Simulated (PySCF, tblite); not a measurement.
**C₅H₁₂GaNS: geometry, infrared bands and NMR shifts**

Wanted: the infrared bands and NMR shifts of C₅H₁₂GaNS (`C=[CH][Ga@@H-]([N]=C)[S+](C)C`), by calculation.

Computed with tblite 0.8.0 and PySCF 2.14.0, with density-fitted response routines of our own, on a single molecule in the gas phase. Atoms are numbered from 0 throughout.

**1. The starting structure**

20 atoms, charge 0, multiplicity 1; geometry from: force field or distance geometry start.

Bonds of the start (Å): C0–C1 1.35, C1–Ga2 1.98, Ga2–N3 1.92, N3–C4 1.27, Ga2–S5 2.24, S5–C6 1.77, S5–C7 1.78, C0–H8 1.09, C0–H9 1.07, C1–H10 1.08, Ga2–H11 1.61, C4–H12 1.09, C4–H13 1.10, C6–H14 1.11, C6–H15 1.10, C6–H16 1.11, C7–H17 1.10, C7–H18 1.10, C7–H19 1.11.

**2. Relaxing the molecule with GFN2-xTB**

What the job is given:

```
{"job": {"kind": "relax", "xc": "GFN2-xTB", "basis": "xTB"}, "charge": 0, "multiplicity": 1}
C      2.993900     0.534600     0.658200
C      1.801800     1.134600     0.833000
Ga     0.212000     0.079300     1.344000
N     -1.290200     1.259000     1.501300
C     -1.701800     1.969200     0.538000
S     -0.219500    -1.437600    -0.239800
C     -1.960800    -1.753900    -0.315900
C      0.361700    -0.838400    -1.808600
H      3.096000    -0.539300     0.779800
H      3.849200     1.126100     0.388400
H      1.709200     2.201800     0.715000
H      0.459900    -0.665000     2.745300
H     -2.560400     2.625600     0.675500
H     -1.202100     1.935600    -0.438300
H     -2.320200    -2.095000     0.681900
H     -2.164100    -2.540500    -1.058000
H     -2.497400    -0.824400    -0.589700
H     -0.154200     0.106700    -2.056500
H      1.451100    -0.675300    -1.766400
H      0.130700    -1.592400    -2.590200
```

Launch:

```sh
$ OMP_NUM_THREADS=1 python probes_run.py task.json out
```

This one command runs all jobs of the session in turn.

What it wrote:

```text
step      E/eV     max force
  0    -654.63133    2.799
  1    -654.89631    2.068
  2    -655.11374    0.983
  3    -655.19531    0.761
  4    -655.25121    0.560
  5    -655.27325    0.459
  6    -655.29601    0.427
  7    -655.33084    0.310
  8    -655.34716    0.256
  9    -655.35769    0.282
 10    -655.36615    0.258
 11    -655.37378    0.217
 12    -655.38094    0.246
 13    -655.38945    0.294
 14    -655.39952    0.252
 15    -655.40962    0.219
 16    -655.41784    0.266
 17    -655.42427    0.212
 18    -655.42936    0.168
 19    -655.43312    0.161
 20    -655.43615    0.149
 21    -655.43946    0.150
 22    -655.44394    0.162
 23    -655.44966    0.166
 24    -655.45563    0.190
 25    -655.46126    0.177
 26    -655.46757    0.184
 27    -655.47458    0.165
 28    -655.48008    0.145
 29    -655.48330    0.111
 30    -655.48568    0.125
 31    -655.48891    0.153
 32    -655.49372    0.170
 33    -655.49825    0.368
 34    -655.50318    0.157
 35    -655.50631    0.137
 36    -655.51150    0.131
 37    -655.51596    0.165
 38    -655.52372    0.189
 39    -655.52881    0.168
 40    -655.53242    0.163
 41    -655.53423    0.285
 42    -655.53804    0.132
 43    -655.54218    0.163
 44    -655.54486    0.155
 45    -655.54732    0.116
 46    -655.54994    0.092
 47    -655.55330    0.104
 48    -655.55679    0.107
 49    -655.56033    0.126
 50    -655.56461    0.153
 51    -655.56909    0.305
 52    -655.57544    0.239
 53    -655.58218    0.190
 54    -655.59246    0.246
 55    -655.59570    0.159
 56    -655.60122    0.203
 57    -655.60485    0.124
 58    -655.60946    0.125
 59    -655.62050    0.284
 60    -655.62636    0.194
 61    -655.63119    0.177
 62    -655.63608    0.179
 63    -655.63999    0.165
 64    -655.64703    0.263
 65    -655.65281    0.163
 66    -655.65644    0.186
 67    -655.65887    0.130
 68    -655.66034    0.129
 69    -655.66190    0.094
 70    -655.66346    0.091
 71    -655.66504    0.089
 72    -655.66645    0.104
 73    -655.66840    0.112
 74    -655.67072    0.094
 75    -655.67298    0.103
 76    -655.67441    0.087
 77    -655.67506    0.117
 78    -655.67567    0.064
 79    -655.67629    0.059
 80    -655.67809    0.076
 81    -655.67922    0.087
 82    -655.68041    0.081
 83    -655.68119    0.083
 84    -655.68209    0.079
 85    -655.68332    0.068
 86    -655.68500    0.097
 87    -655.68672    0.092
 88    -655.68812    0.094
 89    -655.68918    0.095
 90    -655.69007    0.062
 91    -655.69062    0.119
 92    -655.69138    0.052
 93    -655.69186    0.056
 94    -655.69236    0.034
 95    -655.69272    0.046
 96    -655.69337    0.058
 97    -655.69409    0.058
 98    -655.69497    0.065
 99    -655.69565    0.059
100    -655.69605    0.052
101    -655.69596    0.107
102    -655.69656    0.037
103    -655.69681    0.044
104    -655.69773    0.036
105    -655.69798    0.042
106    -655.69827    0.044
107    -655.69861    0.039
108    -655.69894    0.044
109    -655.69915    0.033
110    -655.69929    0.034
111    -655.69942    0.030
112    -655.69963    0.031
113    -655.69993    0.047
114    -655.70025    0.058
115    -655.70051    0.053
116    -655.70074    0.042
117    -655.70098    0.025
118    -655.70125    0.044
119    -655.70152    0.047
120    -655.70174    0.032
121    -655.70190    0.021
122    -655.70200    0.020
123    -655.70207    0.021
124    -655.70214    0.020
125    -655.70222    0.017
126    -655.70230    0.034
127    -655.70240    0.030
128    -655.70256    0.023
129    -655.70271    0.030
130    -655.70290    0.034
131    -655.70308    0.029
132    -655.70324    0.023
133    -655.70338    0.020
134    -655.70351    0.022
135    -655.70362    0.022
136    -655.70371    0.021
137    -655.70380    0.019
138    -655.70389    0.018
139    -655.70397    0.018
140    -655.70402    0.017
141    -655.70408    0.016
142    -655.70417    0.017
143    -655.70428    0.020
144    -655.70439    0.019
145    -655.70446    0.018
146    -655.70451    0.018
147    -655.70456    0.016
148    -655.70461    0.013
149    -655.70465    0.010
150    -655.70468    0.009
```

Step by step: (not every step is listed)

```
step  energy from step 0 (eV)  largest force (eV/Å)
   0                   0.0000                2.7987
   1                  -0.2650                2.0681
   2                  -0.4824                0.9833
   3                  -0.5640                0.7612
   4                  -0.6199                0.5601
   5                  -0.6419                0.4590
   6                  -0.6647                0.4272
   7                  -0.6995                0.3100
   8                  -0.7158                0.2559
  21                  -0.8081                0.1496
  34                  -0.8718                0.1573
  47                  -0.9220                0.1036
  60                  -0.9950                0.1940
  73                  -1.0371                0.1120
  86                  -1.0537                0.0970
  99                  -1.0643                0.0589
 112                  -1.0683                0.0314
 125                  -1.0709                0.0167
 138                  -1.0726                0.0185
 145                  -1.0731                0.0185
 146                  -1.0732                0.0177
 147                  -1.0732                0.0161
 148                  -1.0733                0.0134
 149                  -1.0733                0.0104
 150                  -1.0734                0.0086
```

Distances of close pairs at the start and the end, largest changes first:

```
   bond  before (Å)  after (Å)  change (Å)
 Ga2–S5       2.235      2.564      +0.329
 Ga2–N3       1.917      1.860      -0.057
Ga2–H11       1.606      1.556      -0.050
  S5–C6       1.771      1.812      +0.041
 C1–Ga2       1.975      2.011      +0.036
  S5–C7       1.777      1.811      +0.034
 C6–H14       1.114      1.086      -0.028
 C7–H19       1.110      1.086      -0.024
```

The next job starts from the end point, and lists it.

**3. Vibrational analysis with GFN2-xTB**

What the job is given:

```
{"job": {"kind": "ir", "xc": "GFN2-xTB", "basis": "xTB"}, "charge": 0, "multiplicity": 1}
C      3.145738     0.235049     0.807013
C      2.101385     1.050868     0.704948
Ga     0.255214     0.424265     1.198942
N     -1.225171     1.227128     0.409545
C     -1.974265     2.224913     0.343526
S      0.154393    -1.650933    -0.303799
C     -1.613505    -1.954018    -0.045591
C      0.077786    -0.711123    -1.850478
H      3.034506    -0.779061     1.171659
H      4.154294     0.526803     0.539067
H      2.277635     2.061661     0.333703
H     -0.097906    -0.375613     2.486247
H     -2.804427     2.248963    -0.377541
H     -1.889417     3.127804     0.961493
H     -1.706487    -2.515894     0.879622
H     -1.993991    -2.539487    -0.877465
H     -2.130339    -0.998522     0.041688
H     -0.574234     0.150511    -1.711765
H      1.090033    -0.383067    -2.072017
H     -0.286393    -1.359568    -2.641833
```

What it wrote:

```text
mode    cm-1     km/mol
  1     -66.4      8.69
  2      29.0      0.40
  3      46.9      2.86
  4      61.8      1.63
  5      88.2      0.39
  6      94.4      0.59
  7     118.3      0.76
  8     136.7      0.52
  9     141.5      1.79
 10     162.5      0.74
 11     170.3     11.06
 12     193.8      2.27
 13     212.5     65.15
 14     259.8      0.05
 15     296.1     23.16
 16     394.7     29.93
 17     414.6     45.40
 18     503.9    102.74
 19     525.6    219.61
 20     562.8    226.08
 21     711.2      0.75
 22     742.7     11.98
 23     894.7      1.43
 24     915.2     16.16
 25     932.9      0.86
 26     970.1      8.36
 27     981.5      9.74
 28    1002.0      4.64
 29    1008.1     24.01
 30    1035.1     11.53
 31    1148.7      7.84
 32    1240.7     16.20
 33    1304.6      0.58
 34    1311.8      3.02
 35    1405.3      2.35
 36    1419.3      7.70
 37    1429.5     11.03
 38    1430.9      2.34
 39    1438.8     10.93
 40    1478.9      3.96
 41    1620.6     58.27
 42    1661.1    318.58
 43    1735.5    233.90
 44    2782.6    129.19
 45    2838.2    178.55
 46    2932.0     60.69
 47    2975.2      1.96
 48    2982.8      1.18
 49    3019.2     50.31
 50    3033.2      7.50
 51    3033.9     69.70
 52    3034.5      0.69
 53    3040.5      2.84
 54    3045.3      6.06
```

The strongest bands and the atoms that carry them (share of the mass-weighted mode):

```
cm⁻¹  km/mol                       atoms
 504   102.7           C1 49 %, Ga2 23 %
 526   219.6                    H11 90 %
 563   226.1                    H11 81 %
1661   318.6                    H11 84 %
1736   233.9            C4 51 %, N3 46 %
2783   129.2          H12 53 %, H13 37 %
2838   178.6          H13 56 %, H12 41 %
3034    69.7  H8 45 %, H9 31 %, H15 12 %
```

**4. Nuclear shieldings: PBE0/pcSseg-1**

Settings changed since step 3:

```diff
@@ -1,2 +1,2 @@
-{"job": {"kind": "ir", "xc": "GFN2-xTB", "basis": "xTB"}, "charge": 0, "multiplicity": 1}
+{"job": {"kind": "nmr", "xc": "PBE0", "basis": "pcSseg-1"}, "charge": 0, "multiplicity": 1}
 C      3.145738     0.235049     0.807013
```

Method: GIAO PBE0/pcSseg-1 NMR shielding, non-relativistic, gas phase.

What it wrote:

```text
coarse grid: 74416 points
cycle   1  E = -2574.4292836218  dE =  8.829e-03  |g| = 1.055e+00  |ddm| = 4.068e+00
cycle   2  E = -2574.2919956862  dE =  1.373e-01  |g| = 1.353e+00  |ddm| = 1.450e+00
cycle   3  E = -2574.5379636145  dE = -2.460e-01  |g| = 2.608e-01  |ddm| = 1.042e+00
cycle   4  E = -2574.5514603406  dE = -1.350e-02  |g| = 8.498e-02  |ddm| = 2.232e-01
cycle   5  E = -2574.5526962347  dE = -1.236e-03  |g| = 1.397e-02  |ddm| = 7.367e-02
cycle   6  E = -2574.5527426671  dE = -4.643e-05  |g| = 3.383e-03  |ddm| = 1.847e-02
cycle   7  E = -2574.5527456053  dE = -2.938e-06  |g| = 9.359e-04  |ddm| = 3.996e-03
final grid: 156536 points
cycle   8  E = -2574.5527855773  dE = -4.421e-08  |g| = 1.081e-03  |ddm| = 3.200e-03
cycle   9  E = -2574.5527853123  dE =  2.651e-07  |g| = 1.514e-03  |ddm| = 2.432e-03
cycle  10  E = -2574.5527858696  dE = -5.573e-07  |g| = 3.116e-04  |ddm| = 1.461e-03
cycle  11  E = -2574.5527858910  dE = -2.145e-08  |g| = 3.189e-05  |ddm| = 2.164e-04
cycle  12  E = -2574.5527858913  dE = -2.556e-10  |g| = 3.898e-06  |ddm| = 3.778e-05
converged SCF energy = -2574.5527858913

GIAO shielding tensors (ppm)
atom      isotropic    diamagn.    paramagn.     s11        s22        s33       span
  0 C       43.697     254.264    -210.567    -84.808     54.249    161.650    246.457
  1 C       33.130     261.083    -227.953    -89.791     18.565    170.615    260.407
  2 Ga    1492.735    2639.972   -1147.237   1421.730   1495.877   1560.598    138.869
  3 N     -212.025     334.628    -546.653   -670.542   -214.271    248.739    919.281
  4 C       17.691     250.449    -232.759    -80.680     13.990    119.763    200.443
  5 S      595.033    1060.337    -465.305    462.502    591.502    731.093    268.591
  6 C      164.518     253.215     -88.697    148.071    157.762    187.723     39.652
  7 C      165.915     254.453     -88.538    148.480    160.512    188.751     40.272
  8 H       25.418      32.850      -7.431     20.896     24.490     30.869      9.972
  9 H       25.047      28.383      -3.336     21.671     24.455     29.015      7.344
 10 H       24.768      31.898      -7.130     21.908     24.828     27.567      5.659
 11 H       26.687      30.153      -3.467     20.273     22.812     36.975     16.701
 12 H       22.271      29.625      -7.354     20.141     21.679     24.992      4.851
 13 H       22.282      28.378      -6.096     20.175     20.647     26.023      5.849
 14 H       29.878      30.579      -0.701     24.727     26.501     38.408     13.681
 15 H       29.904      29.919      -0.014     24.456     26.991     38.266     13.809
 16 H       28.478      31.360      -2.882     21.802     29.247     34.384     12.582
 17 H       28.760      32.715      -3.954     22.487     29.231     34.563     12.077
 18 H       29.877      32.471      -2.594     24.111     28.021     37.500     13.389
 19 H       29.963      30.766      -0.803     24.358     27.026     38.506     14.148
```

Run time: 96 s. Hardware: 1 thread of Arm Neoverse N1, shared host; peak memory 0.97 GiB.

Shifts follow as δ = σ(reference) − σ, with reference shieldings (ppm) from runs at the same level and on the same kind of geometry: ¹H TMS 31.72, ¹³C TMS 186.9, ¹⁵N NH3 267.7, ³³S CS2 504. The references are single molecules in the gas phase, so shifts against H2O, NH3, PH3, H3PO4 or CFCl3 are not on the usual liquid scales and can be off by tens of ppm. Atoms listed in one row are averaged.

```
        atoms                              environment  σ (ppm)  δ (ppm)
           C4                               C=N carbon     17.7    169.2
           C1                                alkene CH     33.1    153.8
           C0                     terminal =CH2 carbon     43.7    143.2
           C6                methyl carbon bonded to S    164.5     22.4
           C7                methyl carbon bonded to S    165.9     21.0
          H12                 hydrogen on a C=N carbon    22.27     9.45
          H13                 hydrogen on a C=N carbon    22.28     9.44
          H10                 hydrogen on an alkene CH    24.77     6.95
           H9       hydrogen on a terminal =CH2 carbon    25.05     6.67
           H8       hydrogen on a terminal =CH2 carbon    25.42     6.30
          H11       hydrogen on a Ga bonded to C, N, S    26.69     5.03
H14, H15, H16  hydrogen on a methyl carbon bonded to S    29.42     2.30
H17, H18, H19  hydrogen on a methyl carbon bonded to S    29.53     2.18
          Ga2                  Ga bonded to C, N, S, H     1493        –
           N3                           imine nitrogen   -212.0    479.8
           S5                 sulfur bonded to 2 C, Ga      595      -91
```

The run also stored atomic charges by several schemes (e):

```
atoms  Mulliken    IAO  Hirshfeld  ESP fit
   C0     -0.16  -0.29      -0.11    -0.29
   C1     -0.56  -0.41      -0.17    -0.39
  Ga2      0.84   0.54       0.34     0.59
   N3     -0.71  -0.49      -0.26    -0.35
   C4      0.05  -0.09      -0.01    -0.07
   S5     -0.10   0.28       0.13     0.02
   C6     -0.36  -0.50      -0.11    -0.51
   C7     -0.37  -0.51      -0.11    -0.58
```

Mayer bond orders: C0–C1 1.96, C1–Ga2 0.77, Ga2–N3 0.70, N3–C4 2.02, Ga2–S5 0.34, S5–C6 0.96, S5–C7 0.96.

**5. What came out**

| quantity | value |
| --- | --- |
| strongest single infrared mode (GFN2-xTB) | 1661 cm⁻¹, 319 km/mol |
| zero-point energy (GFN2-xTB) | 92.9 kcal/mol |
| ¹³C shifts against TMS (PBE0/pcSseg-1) | 169.2, 153.8, 143.2, 22.4, 21.0 ppm |
| ¹H shifts against TMS (PBE0/pcSseg-1, means over atoms taken as alike) | 9.45, 9.44, 6.95, 6.67, 6.30, 5.03, 2.30, 2.18 ppm |
| ¹⁵N shifts against NH3 (PBE0/pcSseg-1) | 479.8 ppm |
| ³³S shifts against CS2 (PBE0/pcSseg-1) | -91 ppm |
| shieldings of Ga (PBE0/pcSseg-1) | Ga2 1492.7 ppm |

In words: Relaxing lowered the energy by 1.073 eV in 150 steps; the close pair that moved most is Ga2–S5, from 2.235 to 2.564 Å. The lowest mode is imaginary (66i cm⁻¹), so the xTB geometry is not a minimum. The strongest single mode, at 1661 cm⁻¹, moves mainly H11. Unscaled tight-binding wavenumbers are off by several per cent, some by more. Its intensities can rank the bands wrongly. At PBE0/pcSseg-1: Shielding is most anisotropic at N3 (span 919 ppm, paramagnetic term -547 ppm). Spin-orbit coupling is left out, which matters for shieldings and couplings at and beside the heavy atoms.
